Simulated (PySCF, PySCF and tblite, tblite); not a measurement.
**C₉H₅F₃: telling isomers apart by computed NMR**

Aim: see whether computed shieldings tell isomers of C₉H₅F₃ apart.

Programs: PySCF 2.14.0 with density-fitted response routines of our own, and tblite 0.8.0. All values are computed, except where a source is named. Atoms count from 0 throughout.

## (1) The starting structure

17 atoms, charge 0, multiplicity 1; geometry from: MMFF94s geometry. This is the first candidate.

Bonds of the start (Å): C0–C1 1.21, C0–H12 1.06, C11–H16 1.08, C1–C2 1.40, C2–C11 1.45, C2–C3 1.35, C3–C4 1.46, C3–H13 1.07, C4–C5 1.34, C4–C6 1.46, C5–H14 1.08, C5–H15 1.09, C6–C11 1.34, C6–C7 1.48, C7–F10 1.37, C7–F8 1.36, C7–F9 1.35.

## (2) GFN2-xTB relaxation, isomer A, conformer 1

Job settings and geometry (Å):

```
{"job": {"xc": "GFN2-xTB", "basis": "xTB", "kind": "relax"}, "charge": 0, "multiplicity": 1}
C      2.777000     2.879600     0.571500
C      1.896500     2.074200     0.391900
C      0.892600     1.109400     0.204300
C     -0.429600     1.377400     0.084000
C     -1.087900     0.089100    -0.096400
C     -2.410800    -0.063500    -0.257000
C     -0.061900    -0.944400    -0.107400
C     -0.298400    -2.396800    -0.270700
F     -1.108800    -2.907700     0.694100
F      0.842300    -3.124800    -0.225500
F     -0.895800    -2.688600    -1.467200
C      1.109900    -0.317200     0.082400
H      3.532500     3.605000     0.733900
H     -0.907400     2.332000     0.137500
H     -2.865400    -1.028600    -0.397300
H     -3.081100     0.791000    -0.225000
H      2.089300    -0.773900     0.137000
```

Started as:

```
OMP_NUM_THREADS=1 python ens_run.py task.json out
```

One launch serves the whole session.

The program printed:

```text
step      E/eV     max force
  0    -976.87178    1.336
  1    -976.91185    0.879
  2    -976.91693    1.379
  3    -976.92785    0.399
  4    -976.93283    0.195
  5    -976.93523    0.096
  6    -976.93710    0.104
  7    -976.93801    0.093
  8    -976.93933    0.085
  9    -976.93988    0.059
 10    -976.94010    0.035
 11    -976.94010    0.035
 12    -976.94019    0.035
 13    -976.94041    0.151
 14    -976.94061    0.059
 15    -976.94076    0.065
 16    -976.94118    0.052
 17    -976.94155    0.045
 18    -976.94179    0.040
 19    -976.94203    0.041
 20    -976.94231    0.041
 21    -976.94260    0.040
 22    -976.94282    0.033
 23    -976.94294    0.020
 24    -976.94302    0.016
 25    -976.94307    0.023
 26    -976.94311    0.019
 27    -976.94316    0.015
 28    -976.94321    0.017
 29    -976.94326    0.022
 30    -976.94332    0.020
 31    -976.94338    0.020
 32    -976.94343    0.018
 33    -976.94346    0.014
 34    -976.94348    0.011
 35    -976.94351    0.010
 36    -976.94352    0.008
 37    -976.94353    0.007
 38    -976.94354    0.007
 39    -976.94356    0.008
 40    -976.94358    0.011
 41    -976.94359    0.010
 42    -976.94361    0.011
 43    -976.94363    0.010
 44    -976.94364    0.010
 45    -976.94366    0.011
 46    -976.94368    0.010
 47    -976.94369    0.006
 48    -976.94370    0.007
 49    -976.94371    0.007
 50    -976.94372    0.005
 51    -976.94372    0.004
```

Gain 0.072 eV; displacement 0.04 Å root mean square.

## (3) Shieldings, isomer A, conformer 1: KT3/pcSseg-1 in chloroform

Job settings and geometry (Å):

```
{"job": {"xc": "KT3", "basis": "pcSseg-1", "solvent": "chloroform", "kind": "nmr", "pop": true}, "charge": 0, "multiplicity": 1}
C      2.813812     2.857976     0.575340
C      1.917970     2.074943     0.405455
C      0.890880     1.139670     0.205475
C     -0.441333     1.373248     0.092096
C     -1.120964     0.104605    -0.105111
C     -2.433385    -0.100647    -0.259178
C     -0.058101    -0.910152    -0.098960
C     -0.299803    -2.364748    -0.269507
F     -1.111367    -2.872295     0.682168
F      0.829161    -3.085692    -0.227014
F     -0.895298    -2.659748    -1.444305
C      1.127980    -0.297765     0.084345
H      3.588632     3.549596     0.723271
H     -0.938616     2.322929     0.136452
H     -2.846661    -1.085000    -0.400253
H     -3.127563     0.722830    -0.246862
H      2.097660    -0.757721     0.136680
```

The program printed:

```text
coarse grid: 16136 points
cycle   1  E = -654.2176274948  dE =  2.022e+00  |g| = 1.157e+00  |ddm| = 4.761e+00
cycle   2  E = -653.7882376232  dE =  4.294e-01  |g| = 2.018e+00  |ddm| = 2.367e+00
cycle   3  E = -654.4335163190  dE = -6.453e-01  |g| = 2.347e-01  |ddm| = 1.624e+00
cycle   4  E = -654.4422091805  dE = -8.693e-03  |g| = 1.451e-01  |ddm| = 3.769e-01
cycle   5  E = -654.4473185336  dE = -5.109e-03  |g| = 5.703e-02  |ddm| = 1.719e-01
cycle   6  E = -654.4480944971  dE = -7.760e-04  |g| = 2.382e-02  |ddm| = 6.712e-02
cycle   7  E = -654.4482379400  dE = -1.434e-04  |g| = 4.656e-03  |ddm| = 2.188e-02
cycle   8  E = -654.4482426473  dE = -4.707e-06  |g| = 1.669e-03  |ddm| = 5.132e-03
final grid: 162544 points
cycle   9  E = -654.5644779996  dE = -3.430e-04  |g| = 3.660e-02  |ddm| = 2.273e-01
cycle  10  E = -654.5641168546  dE =  3.611e-04  |g| = 6.056e-02  |ddm| = 7.050e-02
cycle  11  E = -654.5646563204  dE = -5.395e-04  |g| = 5.788e-03  |ddm| = 4.650e-02
cycle  12  E = -654.5646645845  dE = -8.264e-06  |g| = 1.659e-03  |ddm| = 6.647e-03
cycle  13  E = -654.5646651369  dE = -5.524e-07  |g| = 6.650e-04  |ddm| = 1.628e-03
cycle  14  E = -654.5646652290  dE = -9.218e-08  |g| = 3.328e-04  |ddm| = 8.837e-04
cycle  15  E = -654.5646652591  dE = -3.003e-08  |g| = 4.126e-05  |ddm| = 3.269e-04
cycle  16  E = -654.5646652594  dE = -3.338e-10  |g| = 2.191e-05  |ddm| = 6.099e-05
converged SCF energy = -654.5646652594

GIAO shielding tensors (ppm)
atom      isotropic    diamagn.    paramagn.     s11        s22        s33       span
  0 C       99.438     256.676    -157.238     46.932     57.630    193.752    146.820
  1 C      106.695     239.418    -132.723     15.588     19.114    285.383    269.795
  2 C       66.188     258.736    -192.548     -9.904     67.906    140.563    150.468
  3 C       55.295     245.193    -189.898    -38.318     66.128    138.075    176.393
  4 C       42.404     255.094    -212.691    -46.895     36.099    138.008    184.903
  5 C       55.352     252.237    -196.885    -26.467     28.063    164.459    190.926
  6 C       64.249     265.044    -200.795    -11.844     74.798    129.792    141.636
  7 C       54.817     242.209    -187.392     49.942     52.624     61.886     11.944
  8 F      225.299     475.375    -250.076    142.177    213.399    320.322    178.144
  9 F      250.340     474.185    -223.845    175.553    226.614    348.852    173.299
 10 F      225.400     475.355    -249.955    142.276    213.555    320.370    178.094
 11 C       51.676     245.367    -193.691    -29.445     49.347    135.125    164.570
 12 H       28.161      34.934      -6.774     24.299     24.723     35.460     11.160
 13 H       24.950      32.899      -7.949     23.475     23.656     27.720      4.246
 14 H       25.024      29.743      -4.719     22.742     22.840     29.489      6.747
 15 H       25.137      28.696      -3.559     23.494     23.652     28.264      4.770
 16 H       24.783      32.975      -8.193     22.539     22.943     28.867      6.328
```

It took 35 s on 1 thread of Arm Neoverse V1, shared host.

In short: HOMO -5.84 eV, LUMO -3.43 eV; dipole 2.78 D.

## (4) Single-point energy, isomer A, conformer 1: B3LYP/def2-SVP in chloroform

The job, as its differences from that of step 3:

```diff
@@ -1,2 +1,2 @@
-{"job": {"xc": "KT3", "basis": "pcSseg-1", "solvent": "chloroform", "kind": "nmr", "pop": true}, "charge": 0, "multiplicity": 1}
+{"job": {"xc": "B3LYP", "basis": "def2-SVP", "solvent": "chloroform", "kind": "sp"}, "charge": 0, "multiplicity": 1}
 C      2.813812     2.857976     0.575340
```

The program printed:

```text
coarse grid: 16136 points
cycle   1  E = -644.6277912148  dE =  2.121e+00  |g| = 9.730e-01  |ddm| = 5.345e+00
cycle   2  E = -644.4444273449  dE =  1.834e-01  |g| = 1.460e+00  |ddm| = 2.135e+00
cycle   3  E = -644.8001023692  dE = -3.557e-01  |g| = 1.223e-01  |ddm| = 1.312e+00
cycle   4  E = -644.8027351656  dE = -2.633e-03  |g| = 6.753e-02  |ddm| = 1.991e-01
cycle   5  E = -644.8037442987  dE = -1.009e-03  |g| = 2.620e-02  |ddm| = 8.855e-02
cycle   6  E = -644.8039168306  dE = -1.725e-04  |g| = 8.311e-03  |ddm| = 3.174e-02
cycle   7  E = -644.8039333122  dE = -1.648e-05  |g| = 2.169e-03  |ddm| = 8.659e-03
cycle   8  E = -644.8039344261  dE = -1.114e-06  |g| = 4.384e-04  |ddm| = 2.280e-03
final grid: 162544 points
cycle   9  E = -644.9124061264  dE = -5.310e-05  |g| = 7.165e-03  |ddm| = 5.351e-02
cycle  10  E = -644.9124002711  dE =  5.855e-06  |g| = 9.419e-03  |ddm| = 1.649e-02
cycle  11  E = -644.9124160474  dE = -1.578e-05  |g| = 1.053e-03  |ddm| = 9.350e-03
cycle  12  E = -644.9124162929  dE = -2.455e-07  |g| = 3.568e-04  |ddm| = 1.269e-03
cycle  13  E = -644.9124163219  dE = -2.903e-08  |g| = 1.626e-04  |ddm| = 4.895e-04
cycle  14  E = -644.9124163283  dE = -6.351e-09  |g| = 4.719e-05  |ddm| = 1.719e-04
cycle  15  E = -644.9124163288  dE = -5.500e-10  |g| = 1.213e-05  |ddm| = 5.626e-05
converged SCF energy = -644.9124163288
```

Wall time 17 s (1 thread of Arm Neoverse V1, shared host).

In short: HOMO -6.50 eV, LUMO -2.71 eV; dipole 2.74 D.

## (5) The ensemble, isomer A: properties at KT3/pcSseg-1 in chloroform

Job settings and geometry (Å):

```
{"job": {"study": "conf", "smiles": "C#CC1=CC(=C)C(C(F)(F)F)=C1", "search": {"seed": 5119, "n_embed": 45, "ff_keep": 10, "window": 2.5, "nmax": 2, "temps": [250, 298.15, 350], "t_ref": 298.15, "order": 0.0005}, "level": {"nmr": {"xc": "KT3", "basis": "pcSseg-1", "solvent": "chloroform"}, "sp": {"xc": "B3LYP", "basis": "def2-SVP", "solvent": "chloroform"}}, "kind": "conf"}, "charge": 0, "multiplicity": 1}
C      2.813812     2.857976     0.575340
C      1.917970     2.074943     0.405455
C      0.890880     1.139670     0.205475
C     -0.441333     1.373248     0.092096
C     -1.120964     0.104605    -0.105111
C     -2.433385    -0.100647    -0.259178
C     -0.058101    -0.910152    -0.098960
C     -0.299803    -2.364748    -0.269507
F     -1.111367    -2.872295     0.682168
F      0.829161    -3.085692    -0.227014
F     -0.895298    -2.659748    -1.444305
C      1.127980    -0.297765     0.084345
H      3.588632     3.549596     0.723271
H     -0.938616     2.322929     0.136452
H     -2.846661    -1.085000    -0.400253
H     -3.127563     0.722830    -0.246862
H      2.097660    -0.757721     0.136680
```

The program printed:

```text
conformer  sym    E(xTB)   E(DFT)   G(298.15 K)  weight  dipole/D
    1     Cs      0.000    0.000    0.000   1.0000    2.737

mean shielding (ppm) by class
class atoms           250 K   298.15 K      350 K
  0 C  0             99.438     99.438     99.438
  1 C  1            106.695    106.695    106.695
  2 C  2             66.188     66.188     66.188
  3 C  3             55.295     55.295     55.295
  4 C  4             42.404     42.404     42.404
  5 C  5             55.352     55.352     55.352
  6 C  6             64.249     64.249     64.249
  7 C  7             54.818     54.818     54.818
  8 F  8,9,10        233.68     233.68     233.68
  9 C  11            51.676     51.676     51.676
 10 H  12             28.16      28.16      28.16
 11 H  13             24.95      24.95      24.95
 12 H  14            25.024     25.024     25.024
 13 H  15            25.137     25.137     25.137
 14 H  16            24.783     24.783     24.783
```

The search (ETKDG and KDG, MMFF94s, GFN2-xTB) embedded 45 structures, kept 1 distinct ones after the force field and 1 after xTB; 1 was carried on (window 2.5 kcal/mol at the search's own energies). Energies: B3LYP/def2-SVP in chloroform with D3(BJ).

Conformer by conformer (298 K):

```csv
no.,group,mirror pair,ΔE xTB,ΔE DFT,ΔG,weight (%),μ (D),"A, B, C (GHz)"
1,Cs,no,0.00,0.00,0.00,100.0,2.74,"1.85, 0.59, 0.49"
```

Energies in kcal/mol. ΔG holds xTB vibrations and rotation, symmetry numbers and mirror pairs.

Shifts against references run at the same level (¹H TMS 31.75, ¹³C TMS 185.3 ppm of shielding), by class of atoms, at 298 K:

```csv
atoms,environment,average
C4,fully substituted alkene carbon,142.9
C11,alkene CH,133.6
C7,CF3 carbon,130.5
C3,alkene CH,130.0
C5,terminal =CH2 carbon,129.9
C6,fully substituted alkene carbon,121.1
C2,fully substituted alkene carbon,119.1
C0,terminal alkyne carbon,85.9
C1,alkyne carbon,78.6
H16,hydrogen on an alkene CH,6.96
H13,hydrogen on an alkene CH,6.80
H14,hydrogen on a terminal =CH2 carbon,6.72
H15,hydrogen on a terminal =CH2 carbon,6.61
H12,hydrogen on a terminal alkyne carbon,3.59
"F8, F9, F10",fluorine of a CF3 group,233.7 (σ)
```

Effective distances for nuclear Overhauser effects, ⟨r⁻⁶⟩^(−1/6) over all pairs of two classes (Å): H14···H15 1.84; H13···H15 2.74; H13···H14 3.94.

## (6) GFN2-xTB relaxation, isomer B, conformer 1

Job settings and geometry (Å):

```
{"job": {"xc": "GFN2-xTB", "basis": "xTB", "kind": "relax"}, "charge": 0, "multiplicity": 1}
C      4.163400    -0.271100     0.699300
C      3.011200    -0.642700     0.713300
C      1.679400    -1.110200     0.758500
C      0.629900    -0.375900     0.310000
C      0.650400     0.950400    -0.242900
C     -0.624200     1.271300    -0.545200
C     -1.496400     0.168600    -0.180200
C     -2.964400     0.215200    -0.371700
F     -3.295200     0.377400    -1.680900
F     -3.587700    -0.930500     0.041300
F     -3.546600     1.231000     0.307900
C     -0.754800    -0.832800     0.342200
H      5.160300     0.069300     0.689900
H      1.509500    -2.101600     1.157700
H      1.522900     1.572400    -0.403100
H     -0.961900     2.200200    -0.968600
H     -1.103000    -1.778900     0.708200
```

The program printed:

```text
step      E/eV     max force
  0    -976.94685    1.003
  1    -976.97522    0.807
  2    -976.97551    1.426
  3    -976.98773    0.231
  4    -976.99046    0.177
  5    -976.99263    0.128
  6    -976.99405    0.089
  7    -976.99470    0.072
  8    -976.99536    0.061
  9    -976.99560    0.038
 10    -976.99560    0.038
 11    -976.99567    0.030
 12    -976.99578    0.070
 13    -976.99584    0.092
 14    -976.99593    0.030
 15    -976.99599    0.017
 16    -976.99603    0.027
 17    -976.99609    0.027
 18    -976.99616    0.019
 19    -976.99621    0.014
 20    -976.99624    0.012
 21    -976.99625    0.011
 22    -976.99626    0.008
 23    -976.99627    0.006
 24    -976.99628    0.006
 25    -976.99629    0.006
 26    -976.99629    0.006
 27    -976.99630    0.005
 28    -976.99630    0.004
 29    -976.99631    0.005
 30    -976.99631    0.004
 31    -976.99631    0.005
 32    -976.99631    0.004
 33    -976.99632    0.005
 34    -976.99632    0.005
 35    -976.99632    0.002
```

Gain 0.049 eV; displacement 0.02 Å root mean square.

## (7) Shieldings, isomer B, conformer 1: KT3/pcSseg-1 in chloroform

Job settings and geometry (Å):

```
{"job": {"xc": "KT3", "basis": "pcSseg-1", "solvent": "chloroform", "kind": "nmr", "pop": false}, "charge": 0, "multiplicity": 1}
C      4.153171    -0.270983     0.702971
C      3.010529    -0.650451     0.723789
C      1.690446    -1.108562     0.757010
C      0.633344    -0.386656     0.320855
C      0.644113     0.952722    -0.247576
C     -0.622610     1.294446    -0.548050
C     -1.493880     0.185612    -0.182786
C     -2.967976     0.208752    -0.373373
F     -3.319367     0.372874    -1.664455
F     -3.563903    -0.921316     0.039516
F     -3.559790     1.216910     0.297807
C     -0.754414    -0.819624     0.335535
H      5.148472     0.061801     0.684044
H      1.540923    -2.102596     1.161556
H      1.533460     1.535976    -0.386653
H     -0.975824     2.211015    -0.981054
H     -1.103693    -1.767892     0.696500
```

The program printed:

```text
coarse grid: 16136 points
cycle   1  E = -654.2159235723  dE =  2.035e+00  |g| = 1.168e+00  |ddm| = 4.633e+00
cycle   2  E = -653.7640689673  dE =  4.519e-01  |g| = 2.047e+00  |ddm| = 2.353e+00
cycle   3  E = -654.4417964337  dE = -6.777e-01  |g| = 1.994e-01  |ddm| = 1.591e+00
cycle   4  E = -654.4485671986  dE = -6.771e-03  |g| = 1.161e-01  |ddm| = 3.137e-01
cycle   5  E = -654.4516839124  dE = -3.117e-03  |g| = 4.384e-02  |ddm| = 1.384e-01
cycle   6  E = -654.4521671554  dE = -4.832e-04  |g| = 1.352e-02  |ddm| = 5.404e-02
cycle   7  E = -654.4522109020  dE = -4.375e-05  |g| = 6.377e-03  |ddm| = 1.726e-02
cycle   8  E = -654.4522216619  dE = -1.076e-05  |g| = 1.486e-03  |ddm| = 7.179e-03
cycle   9  E = -654.4522221081  dE = -4.462e-07  |g| = 5.290e-04  |ddm| = 1.687e-03
final grid: 162544 points
cycle  10  E = -654.5663836511  dE = -3.170e-04  |g| = 3.787e-02  |ddm| = 1.794e-01
cycle  11  E = -654.5660214577  dE =  3.622e-04  |g| = 6.191e-02  |ddm| = 7.244e-02
cycle  12  E = -654.5665768044  dE = -5.553e-04  |g| = 4.823e-03  |ddm| = 4.669e-02
cycle  13  E = -654.5665820467  dE = -5.242e-06  |g| = 1.984e-03  |ddm| = 6.406e-03
cycle  14  E = -654.5665831563  dE = -1.110e-06  |g| = 4.747e-04  |ddm| = 2.018e-03
cycle  15  E = -654.5665832000  dE = -4.376e-08  |g| = 2.129e-04  |ddm| = 6.125e-04
cycle  16  E = -654.5665832104  dE = -1.039e-08  |g| = 6.646e-05  |ddm| = 1.982e-04
cycle  17  E = -654.5665832115  dE = -1.036e-09  |g| = 2.226e-05  |ddm| = 7.002e-05
cycle  18  E = -654.5665832116  dE = -1.089e-10  |g| = 1.005e-05  |ddm| = 2.785e-05
converged SCF energy = -654.5665832116

GIAO shielding tensors (ppm)
atom      isotropic    diamagn.    paramagn.     s11        s22        s33       span
  0 C       83.546     254.605    -171.059     45.276     46.316    159.046    113.770
  1 C      102.315     249.038    -146.723     11.157     18.227    277.561    266.405
  2 C       64.362     251.347    -186.985     -9.297     49.831    152.551    161.848
  3 C       34.257     257.333    -223.076    -60.716     25.889    137.599    198.315
  4 C       68.759     247.738    -178.979    -18.941     73.578    151.642    170.583
  5 C       59.349     248.094    -188.744    -30.225     63.155    145.118    175.343
  6 C       53.419     266.637    -213.218    -21.183     60.781    120.658    141.840
  7 C       54.432     242.676    -188.244     49.749     52.528     61.018     11.268
  8 F      235.940     473.342    -237.402    153.723    223.889    330.207    176.483
  9 F      253.766     474.249    -220.483    175.817    235.931    349.551    173.734
 10 F      236.110     472.930    -236.820    153.933    224.067    330.330    176.397
 11 C       65.837     245.992    -180.154    -12.656     62.708    147.460    160.116
 12 H       27.165      34.757      -7.592     24.050     24.674     32.772      8.723
 13 H       25.121      29.235      -4.114     21.226     25.911     28.226      7.000
 14 H       25.041      32.715      -7.674     22.749     24.372     28.001      5.251
 15 H       25.087      32.217      -7.130     23.361     24.186     27.715      4.354
 16 H       25.311      34.121      -8.810     23.410     24.143     28.379      4.969
```

It took 32 s on 1 thread of Arm Neoverse V1, shared host.

This run: HOMO -5.86 eV, LUMO -3.60 eV; dipole 4.64 D.

## (8) Single-point energy, isomer B, conformer 1: B3LYP/def2-SVP in chloroform

The job, as its differences from that of step 7:

```diff
@@ -1,2 +1,2 @@
-{"job": {"xc": "KT3", "basis": "pcSseg-1", "solvent": "chloroform", "kind": "nmr", "pop": false}, "charge": 0, "multiplicity": 1}
+{"job": {"xc": "B3LYP", "basis": "def2-SVP", "solvent": "chloroform", "kind": "sp"}, "charge": 0, "multiplicity": 1}
 C      4.153171    -0.270983     0.702971
```

The program printed:

```text
coarse grid: 16136 points
cycle   1  E = -644.6246083829  dE =  2.133e+00  |g| = 9.851e-01  |ddm| = 5.279e+00
cycle   2  E = -644.4289501336  dE =  1.957e-01  |g| = 1.485e+00  |ddm| = 2.153e+00
cycle   3  E = -644.8028562089  dE = -3.739e-01  |g| = 1.109e-01  |ddm| = 1.318e+00
cycle   4  E = -644.8048709520  dE = -2.015e-03  |g| = 6.745e-02  |ddm| = 1.801e-01
cycle   5  E = -644.8059464880  dE = -1.076e-03  |g| = 1.980e-02  |ddm| = 8.151e-02
cycle   6  E = -644.8060478591  dE = -1.014e-04  |g| = 4.020e-03  |ddm| = 2.576e-02
cycle   7  E = -644.8060515514  dE = -3.692e-06  |g| = 1.708e-03  |ddm| = 5.569e-03
final grid: 162544 points
cycle   8  E = -644.9129885297  dE = -4.950e-05  |g| = 6.484e-03  |ddm| = 4.321e-02
cycle   9  E = -644.9129821188  dE =  6.411e-06  |g| = 8.797e-03  |ddm| = 1.391e-02
cycle  10  E = -644.9129967865  dE = -1.467e-05  |g| = 1.334e-03  |ddm| = 8.055e-03
cycle  11  E = -644.9129972093  dE = -4.228e-07  |g| = 3.971e-04  |ddm| = 1.546e-03
cycle  12  E = -644.9129972438  dE = -3.454e-08  |g| = 1.492e-04  |ddm| = 4.545e-04
cycle  13  E = -644.9129972490  dE = -5.192e-09  |g| = 4.599e-05  |ddm| = 1.711e-04
cycle  14  E = -644.9129972495  dE = -5.202e-10  |g| = 1.275e-05  |ddm| = 5.860e-05
converged SCF energy = -644.9129972495
```

Run time: 16 s. Hardware: 1 thread of Arm Neoverse V1, shared host.

This run: HOMO -6.60 eV, LUMO -2.91 eV; dipole 4.50 D.

(Continued in part 2 of 4.)
